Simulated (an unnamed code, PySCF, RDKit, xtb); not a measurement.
# InSi2F2: a search for the lowest isomer, part 2 of 2

Only the formula InSi2F2 is given (odd number of electrons). Aim: find the structure of lowest free energy at 298.15 K, then its properties.

xtb, the unnamed code and PySCF; isolated molecules. Earlier steps stand in the parts before.

**11. c054a at MP2/def2-TZVPP**

Contents of input.yaml:

```yaml
crystal:
  periodic: [false, false, false]
  atoms:
    - symbol: F
      position_ang: [1.635379, 1.186315, 1.288001]
    - symbol: F
      position_ang: [2.174208, 5.685214, 0.777834]
    - symbol: In
      position_ang: [4.354701, 2.845652, -1.583171]
    - symbol: Si
      position_ang: [2.547435, 2.148180, 0.330689]
    - symbol: Si
      position_ang: [2.811171, 4.350258, 0.080977]
basis:
  gaussian:
    orbitals: def2-TZVPP
magnetization:
  spin_polarized: true
  initial_magnetization: 1
correlation:
  method: mp2
  frozen_orbitals: {F: 1, In: 4, Si: 5}
```

Command:

```
$ dft run input.yaml --threads 2 --pin off --max-ram 4350MiB --events-out events.jsonl --progress --plain --runs-dir runs
```

What it wrote, cut to the lines that bear on the results:

```text
Warning: RAYON_NUM_THREADS=2 ignored (pool sized by the plan → 2); use --threads N
Functional definition: HF
  name "HF"
[...]
1405 factors; integrals over basis functions are off by at most 7.0e-4 eV
[...]
mean field -26289.25400809 eV, -966.1122653010 hartree, gradient 2.7e-6 eV, S^2 0.804249; 8 other end points of the search recorded, 0 dependent functions left out
16 core orbitals not correlated: weight in the atoms' cores, before any rotation towards them, 1.000 or more for the frozen orbitals, at most 0.000 for the correlated occupied ones
reference -26289.25400809 eV, -966.1122653010 hartree; 18, 17 occupied and 162, 163 virtual orbitals, 1405 factors
second order -26.87362895 eV of doubles, -0.00000000 eV of singles
Total energy: -26316.12763704 eV, -967.0998529493 hartree
```

It took 92 s on 2 threads of Intel Xeon Platinum 8259CL at 2.50GHz (Skylake/Cascade Lake), shared host; peak memory 0.66 GiB.

**12. c130ar at CCSD(T)/def2-SVP**

Contents of input.yaml:

```yaml
crystal:
  periodic: [false, false, false]
  atoms:
    - {symbol: F, position_ang: [-0.537674, -1.405873, 1.135204]}
    - {symbol: F, position_ang: [2.416213, 3.089783, -1.464365]}
    - {symbol: In, position_ang: [1.587860, 2.396452, 0.174393]}
    - {symbol: Si, position_ang: [0.240126, -0.008417, 0.793334]}
    - {symbol: Si, position_ang: [0.543928, 1.590513, 2.348460]}
basis:
  gaussian:
    orbitals: def2-SVP
total_charge: 0
magnetization:
  spin_polarized: true
  initial_magnetization: 1
correlation:
  method: ccsd_t
  frozen_orbitals: {F: 1, In: 4, Si: 5}
scf:
  omitted_lower_state_checks: [cluster_reference]
```

Command:

```
$ dft run input.yaml --threads 2 --pin off --max-ram 4350MiB --events-out events.jsonl --progress --plain --runs-dir runs
```

What it wrote, cut to the lines that bear on the results:

```text
Warning: RAYON_NUM_THREADS=2 ignored (pool sized by the plan → 2); use --threads N
Functional definition: HF
  name "HF"
[...]
927 factors; integrals over basis functions are off by at most 8.9e-4 eV
[...]
mean field -26275.44935599 eV, -965.6049536934 hartree, gradient 2.9e-6 eV, S^2 0.977535; 6 other end points of the search recorded, 0 dependent functions left out
16 core orbitals not correlated: weight in the atoms' cores, before any rotation towards them, 1.000 or more for the frozen orbitals, at most 0.000 for the correlated occupied ones
reference -26275.44935599 eV, -965.6049536934 hartree; 18, 17 occupied and 56, 57 virtual orbitals, 927 factors
second order -16.60891563 eV of doubles, -0.00000000 eV of singles
cycle   1  -16.61521670 eV  change   -6.3e-3 eV  update   1.5e-1
[...]
cycle  14  -17.38775421 eV  change   -1.2e-5 eV  update   1.6e-5
perturbative correction -0.62503413 eV, -0.0229695806 hartree
Total energy: -26293.46214433 eV, -966.2669114554 hartree
Checks for a lower state left out: cluster_reference
```

Run time: 30 s. Hardware: 2 threads of Intel Xeon Platinum 8259CL at 2.50GHz (Skylake/Cascade Lake), shared host; peak memory 0.64 GiB.

**13. Putting it together**

Energies in kcal/mol from c054a; G adds the thermal terms to the CCSD(T)/def2-SVP energy. The columns left of the relaxed level are at the tight-binding geometries, except for labels with r, relaxed at the screening level.

```csv
label,SMILES,spin,r2SCAN-D4/def2-SVP,B3LYP-D3(BJ)/def2-SVP,HF/def2-SVP,MP2/def2-SVP,CCSD(T)/def2-SVP,G,share at equilibrium,T1
c054a,F[Si]1=[Si](F)[In]1,doublet,0.0,0.0,0.0,0.0,0.0,0.0,100.0 %,0.018
c130ar,F[Si]1=[Si][In]1[F],doublet,12.8,23.9,17.7,21.9,19.0,18.2,< 0.1 %,0.032
```

Lowest found: c054a, `F[Si]1=[Si](F)[In]1`, a doublet of point group C2v. Bond lengths: F1–Si4 1.635 Å, In3–Si4 2.723 Å, F2–Si5 1.635 Å, Si4–Si5 2.232 Å. Angles: F1–Si4–In3 158.8°, F1–Si4–Si5 135.4°, In3–Si4–Si5 65.8°, F2–Si5–Si4 135.4°.

```xyz
5

F     1.6354    1.1863    1.2880
F     2.1742    5.6852    0.7778
In    4.3547    2.8457   -1.5832
Si    2.5474    2.1482    0.3307
Si    2.8112    4.3503    0.0810
```

**14. Density, orbitals and dipole (PBE0/def2-TZVPD)**

Contents of input.yaml:

```yaml
crystal:
  periodic: [false, false, false]
  atoms:
    - {symbol: F, position_ang: [1.635379, 1.186315, 1.288001]}
    - {symbol: F, position_ang: [2.174208, 5.685214, 0.777834]}
    - {symbol: In, position_ang: [4.354701, 2.845652, -1.583171]}
    - {symbol: Si, position_ang: [2.547435, 2.148180, 0.330689]}
    - {symbol: Si, position_ang: [2.811171, 4.350258, 0.080977]}
basis:
  gaussian:
    orbitals: def2-TZVPD
magnetization:
  spin_polarized: true
  initial_magnetization: 1
hamiltonian:
  xc: {name: PBE0}
output:
  forces: true
  orbitals: {seedname: orbitals}
```

Command:

```
$ dft run input.yaml --threads 2 --pin off --max-ram 4350MiB --events-out events.jsonl --progress --plain --runs-dir runs
```

What it wrote, cut to the lines that bear on the results:

```text
Warning: RAYON_NUM_THREADS=2 ignored (pool sized by the plan → 2); use --threads N
Functional definition: PBE0
  name "PBE0"
[...]
1499 factors; their error is unknown
[...]
mean field -26355.82499201 eV, -968.5587038365 hartree, gradient 3.1e-5 eV, S^2 0.758836; 4 other end points of the search recorded, 0 dependent functions left out
[...]
reference -26355.82503916 eV, -968.5587055694 hartree; 34, 33 occupied and 188, 189 virtual orbitals, 1499 factors
Total energy: -26355.82503916 eV, -968.5587055694 hartree
Atom 0 at     1.635379     1.186315     1.288001 Å, force     0.485220     0.478753    -0.509765 eV/Å
Atom 1 at     2.174208     5.685214     0.777834 Å, force     0.346432    -0.678876    -0.378354 eV/Å
Atom 2 at     4.354701     2.845652    -1.583171 Å, force    -0.265615     0.064030     0.283620 eV/Å
Atom 3 at     2.547435     2.148180     0.330689 Å, force    -0.311779    -0.171136     0.329482 eV/Å
Atom 4 at     2.811171     4.350258     0.080977 Å, force    -0.254259     0.307229     0.275017 eV/Å
Dipole moment:     0.478650    -0.115282    -0.511110 e Å
```

Wall time 24 s (2 threads of Intel Xeon Platinum 8259CL at 2.50GHz (Skylake/Cascade Lake), shared host); peak memory 0.89 GiB.

**15. Frequencies after a tight-binding relaxation (GFN2-xTB)**

Contents of start.xyz:

```xyz
5
c054a
F      1.635379     1.186315     1.288001
F      2.174208     5.685214     0.777834
In     4.354701     2.845652    -1.583171
Si     2.547435     2.148180     0.330689
Si     2.811171     4.350258     0.080977
```

Command:

```
$ xtb start.xyz --gfn 2 --ohess tight --uhf 1
```

What it wrote, cut to the lines that bear on the results:

```text
* xtb version 6.7.1
[...]
          :  # basis functions                  38          :
[...]
          :  # electrons                        25          :
[...]
          :  Hamiltonian                  GFN2-xTB          :
[...]
          :  net charge                          0          :
          :  unpaired electrons                  1          :
[...]
   *** convergence criteria satisfied after 13 iterations ***
[...]
   *** GEOMETRY OPTIMIZATION CONVERGED AFTER 12 ITERATIONS ***
[...]
   *** convergence criteria satisfied after 3 iterations ***
[...]
         ::                     SUMMARY                     ::
         :::::::::::::::::::::::::::::::::::::::::::::::::::::
         :: total energy             -14.192077718731 Eh    ::
         :: gradient norm              0.000076375866 Eh/a0 ::
         :: HOMO-LUMO gap              1.395032561359 eV    ::
         ::.................................................::
         :: SCC energy               -14.211041260792 Eh    ::
         :: -> isotropic ES            0.038921695580 Eh    ::
         :: -> anisotropic ES          0.000328904297 Eh    ::
         :: -> anisotropic XC         -0.003470100247 Eh    ::
         :: -> dispersion             -0.004349658452 Eh    ::
         :: repulsion energy           0.018963542061 Eh    ::
         :: add. restraining           0.000000000000 Eh    ::
         :: total charge              -0.000000000000 e     ::
         :::::::::::::::::::::::::::::::::::::::::::::::::::::
[...]
        13        1.0004           -0.2497356              -6.7957 (HOMO)
        14                         -0.1984691              -5.4006 (LUMO)
[...]
     #   Z          covCN         q      C6AA      α(0)
     1   9 F        0.703    -0.348    12.896     4.240
     2   9 F        0.703    -0.348    12.896     4.240
     3  49 In       1.639     0.152   377.888    43.637
     4  14 Si       2.459     0.272   186.300    29.845
     5  14 Si       2.459     0.272   186.300    29.845
[...]
          | TOTAL ENERGY              -14.192077718715 Eh   |
          | TOTAL ENTHALPY            -14.178145486773 Eh   |
          | TOTAL FREE ENERGY         -14.222669174413 Eh   |
          | GRADIENT NORM               0.000076357889 Eh/α |
[...]
```

**16. Electronic excitations (TD-PBE0/def2-SVPD)**

Contents of input.xyz:

```xyz
5

F      1.635379     1.186315     1.288001
F      2.174208     5.685214     0.777834
In     4.354701     2.845652    -1.583171
Si     2.547435     2.148180     0.330689
Si     2.811171     4.350258     0.080977
```

Contents of run.py:

```python
from pyscf import gto, dft, tdscf

mol = gto.M(
    atom='input.xyz',
    max_memory=3100,
    spin=1,
    basis='def2-svpd',
    ecp={'In': 'def2-svp'},
    verbose=3,
)

mf = dft.UKS(mol, xc='pbe0')
mf = mf.density_fit(auxbasis='def2-universal-jkfit')
mf.max_cycle = 100
mf.grids.level = 2
mf.kernel()
if not mf.converged:
    mf = mf.newton().run(mf.mo_coeff, mf.mo_occ)

etot = mf.e_tot
print(f'total energy: {etot:.8f} hartree')

td = mf.TDA()
td.nstates = 5
td.kernel()
td.analyze()
roots = td.e * 27.211386
osc = td.oscillator_strength()
print('state   eV      nm      f')
for i, (w, f) in enumerate(zip(roots, osc), 1):
    print('%3d %9.4f %8.1f %9.5f' % (i, w, 1239.842 / w, f))
```

Command:

```
$ OMP_NUM_THREADS=2 python run.py
```

What it wrote:

```text
WARN: HOMO -0.561634961482123 >= LUMO -0.561634961482123

WARN: HOMO -0.0631488653631703 >= LUMO -0.0631475634282274

converged SCF energy = -968.112731297571  <S^2> = 0.75781024  2S+1 = 2.0077951
total energy: -968.11273130 hartree
Excitation energies (eV)
[0.711673   2.23116609 2.47367527 2.5329747  2.70714382]

** Excitation energies and oscillator strengths **
state   eV      nm      f
  1    0.7117   1742.2   0.00008
  2    2.2312    555.7   0.00041
  3    2.4737    501.2   0.00013
  4    2.5330    489.5   0.00356
  5    2.7071    458.0   0.00007
```

The roots found:

```csv
excited state,energy (eV),strength
1,0.712,0.0001
2,2.231,0.0004
3,2.474,0.0001
4,2.533,0.0036
5,2.707,0.0001
```

**17. The cation at the same geometry (PBE0/def2-TZVPD)**

Contents of input.yaml:

```yaml
basis:
  gaussian:
    orbitals: def2-TZVPD
crystal:
  periodic: [false, false, false]
  atoms:
    - {symbol: F, position_ang: [1.635379, 1.186315, 1.288001]}
    - {symbol: F, position_ang: [2.174208, 5.685214, 0.777834]}
    - {symbol: In, position_ang: [4.354701, 2.845652, -1.583171]}
    - {symbol: Si, position_ang: [2.547435, 2.148180, 0.330689]}
    - {symbol: Si, position_ang: [2.811171, 4.350258, 0.080977]}
total_charge: 1
hamiltonian:
  xc: {name: PBE0}
```

Command:

```
$ dft run input.yaml --threads 2 --pin off --max-ram 4350MiB --events-out events.jsonl --progress --plain --runs-dir runs
```

What it wrote:

```text
Warning: RAYON_NUM_THREADS=2 ignored (pool sized by the plan → 2); use --threads N
Functional definition: PBE0
  name "PBE0"
  parameter a = 0.25
  parameter kappa = 0.804
  parameter beta = 0.06672455060314922
  exchange = (1 - a)*pbe_x(kappa = kappa, mu = beta*pi^2/3) + a*exact_x
  correlation = pbe_c(beta = beta)
1499 factors; their error is unknown
mean field evaluation 1: about -26330.7875 eV, gradient 9.6e1 eV
mean field evaluation 2: about -26020.4837 eV, gradient 3.4e2 eV
mean field evaluation 4: about -26346.7568 eV, gradient 2.4e1 eV
mean field evaluation 8: about -26347.9894 eV, gradient 7.8e-2 eV
mean field evaluation 16: about -26348.0650 eV, gradient 4.7e-4 eV
mean field -26348.06497162 eV, -968.2735283471 hartree, gradient 1.4e-5 eV, S^2 0.000000; 2 other end points of the search recorded, 0 dependent functions left out
reference -26348.06501506 eV, -968.2735299437 hartree; 33, 33 occupied and 189, 189 virtual orbitals, 1499 factors
Total energy: -26348.06501506 eV, -968.2735299437 hartree
```

Run time: 9.3 s. Hardware: 2 threads of Intel Xeon Platinum 8259CL at 2.50GHz (Skylake/Cascade Lake), shared host.

Difference from the parent: 7.76 eV. Only this spin of the product was run; a higher spin can lie lower.

**18. The anion at the same geometry (PBE0/def2-TZVPD)**

input.yaml: that of step 17 with these lines changed.

```diff
@@ -1,4 +1 @@
-basis:
-  gaussian:
-    orbitals: def2-TZVPD
 crystal:
@@ -11,4 +8,6 @@
     - {symbol: Si, position_ang: [2.811171, 4.350258, 0.080977]}
-total_charge: 1
-hamiltonian:
-  xc: {name: PBE0}
+basis:
+  gaussian: {orbitals: def2-TZVPD}
+total_charge: -1
+hamiltonian: {xc: {name: PBE0}}
+scf: {lower_state_search: off}
```

Command:

```
$ dft run input.yaml --threads 2 --pin off --max-ram 4350MiB --events-out events.jsonl --progress --plain --runs-dir runs
```

What it wrote, cut to the lines that bear on the results:

```text
Warning: RAYON_NUM_THREADS=2 ignored (pool sized by the plan → 2); use --threads N
Functional definition: PBE0
  name "PBE0"
[...]
1499 factors; their error is unknown
[...]
mean field -26357.85800715 eV, -968.6334157648 hartree, gradient 4.0e-6 eV, S^2 0.000000; 0 other end points of the search recorded, 0 dependent functions left out
reference -26357.85804827 eV, -968.6334172759 hartree; 34, 34 occupied and 188, 188 virtual orbitals, 1499 factors
Total energy: -26357.85804827 eV, -968.6334172759 hartree
Checks for a lower state left out: stability, starts, cluster_reference, orbital_swaps, neighbouring_geometries, increment
```

It took 4.5 s on 2 threads of Intel Xeon Platinum 8259CL at 2.50GHz (Skylake/Cascade Lake), shared host.

Parent less the species with the added electron: 2.03 eV.

**19. The quartet at the same geometry (PBE0/def2-TZVPD)**

input.yaml: that of step 18 with these lines changed.

```diff
@@ -10,4 +10,4 @@
   gaussian: {orbitals: def2-TZVPD}
-total_charge: -1
+total_charge: 0
+magnetization: {spin_polarized: true, initial_magnetization: 3}
 hamiltonian: {xc: {name: PBE0}}
-scf: {lower_state_search: off}
```

Command:

```
$ dft run input.yaml --threads 2 --pin off --max-ram 4350MiB --events-out events.jsonl --progress --plain --runs-dir runs
```

What it wrote:

```text
Warning: RAYON_NUM_THREADS=2 ignored (pool sized by the plan → 2); use --threads N
Functional definition: PBE0
  name "PBE0"
  parameter a = 0.25
  parameter kappa = 0.804
  parameter beta = 0.06672455060314922
  exchange = (1 - a)*pbe_x(kappa = kappa, mu = beta*pi^2/3) + a*exact_x
  correlation = pbe_c(beta = beta)
1499 factors; their error is unknown
mean field evaluation 1: about -26349.4815 eV, gradient 3.4e1 eV
mean field evaluation 2: about -26332.3042 eV, gradient 7.5e1 eV
mean field evaluation 4: about -26353.6916 eV, gradient 3.1e0 eV
mean field evaluation 8: about -26353.7592 eV, gradient 2.1e-1 eV
mean field evaluation 16: about -26353.8335 eV, gradient 6.9e-4 eV
mean field evaluation 32: about -26353.5742 eV, gradient 2.5e0 eV
mean field -26353.83354621 eV, -968.4855195533 hartree, gradient 5.4e-6 eV, S^2 3.765169; 7 other end points of the search recorded, 0 dependent functions left out
reference -26353.83359798 eV, -968.4855214559 hartree; 35, 32 occupied and 187, 190 virtual orbitals, 1499 factors
Total energy: -26353.83359798 eV, -968.4855214559 hartree
```

It took 54 s on 2 threads of Intel Xeon Platinum 8259CL at 2.50GHz (Skylake/Cascade Lake), shared host; peak memory 1.3 GiB.

It lies 1.99 eV above the doublet.

**20. Results**

This closing draws on all 2 parts.

```
                                                        quantity                                                                               value
                                          lowest structure found                                                   F[Si]1=[Si](F)[In]1, doublet, C2v
                                                   next finalist                             F[Si]1=[Si][In]1[F], doublet, 18.2 kcal/mol higher in G
                       share at equilibrium, among the finalists                                                                             100.0 %
                                                          funnel  36 starts, 12 minima at GFN2-xTB, 9 screening runs, 1 rescued, 3 relaxed, 2 ranked
harmonic wavenumbers, lowest and highest (B3LYP-D3(BJ)/def2-SVP)                                                                     67 and 900 cm⁻¹
                             rotational constants, same geometry                                                      0.06303, 0.03517, 0.02257 cm⁻¹
                                 dipole moment (PBE0/def2-TZVPD)                                                                              3.41 D
            HOMO energy (highest over α and β) (PBE0/def2-TZVPD)                                                                            -5.94 eV
             LUMO energy (lowest over α and β) (PBE0/def2-TZVPD)                                                                            -3.65 eV
                           lowest excitation (TD-PBE0/def2-SVPD)                                                                 0.71 eV (f = 0.000)
              vertical ionisation energy (to the singlet cation)                                                                             7.76 eV
                                      vertical electron affinity                                                                             2.03 eV
                                   vertical quartet less doublet                                                                            +1.99 eV
```

What this shows: The lowest structure found is `F[Si]1=[Si](F)[In]1`. The margin of 18.2 kcal/mol over the next finalist is beyond the usual error of the last level; it says nothing of structures that weren't ranked. r2SCAN-D4/def2-SVP, B3LYP-D3(BJ)/def2-SVP, HF/def2-SVP and MP2/def2-SVP already put its bonding pattern lowest among the structures in one piece. Spin-orbit coupling, which matters for elements this heavy, is left out. 3 minima inside the window were never screened. The search is not exhaustive (a finite list of starts, one conformer a finalist), so a lower isomer can't be ruled out.
